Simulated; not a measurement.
# KFe2: a trial structure relaxed, part 2 of 2

Where does KFe2 go from the start given, AlB2 type (P6/mmm, No. 191)?

DFT PBE, scalar-relativistic, plane waves, PAW. The steps go on from the part before.

## Step 5: Results

The summary covers parts 1 to 2. Changes of volume or cell count from the first structure of part 1.

Formation energies count from the elements, computed with the same settings in runs not shown here.

```
                          quantity                                                                       value
                              cell  a = 3.949 Å, b = 3.949 Å, c = 5.501 Å, α = 90.00°, β = 90.00°, γ = 120.00°
                       space group                                                            P6/mmm (No. 191)
                            volume                                                               24.76 Å³/atom
                   gap on the mesh                                                                none (metal)
formation energy from the elements                                                              +1.177 eV/atom
                    largest moment                                                                     2.29 μB
```

**Reading.** The space group stayed P6/mmm, and from the first guess the volume went from 18.26 to 24.76 Å³/atom. The formation energy of +1.18 eV/atom is positive, so the elements lie lower than this structure; another structure of the compound can lie lower.

Wall time of the runs with 3 atoms in the input: PBE single point, 6.1 s; PBE cell relaxation (2 runs), 59 s to 2.1 min each. They ran on one thread of Arm Neoverse V1. Launch command: `dft run input.yaml --threads 1 --pin off --max-ram 2560MiB --backend cpu --events-out ev --progress --plain --runs-dir out`. The times give a sense of scale, and aren't a controlled comparison. The hosts were shared, and the program was a development build.
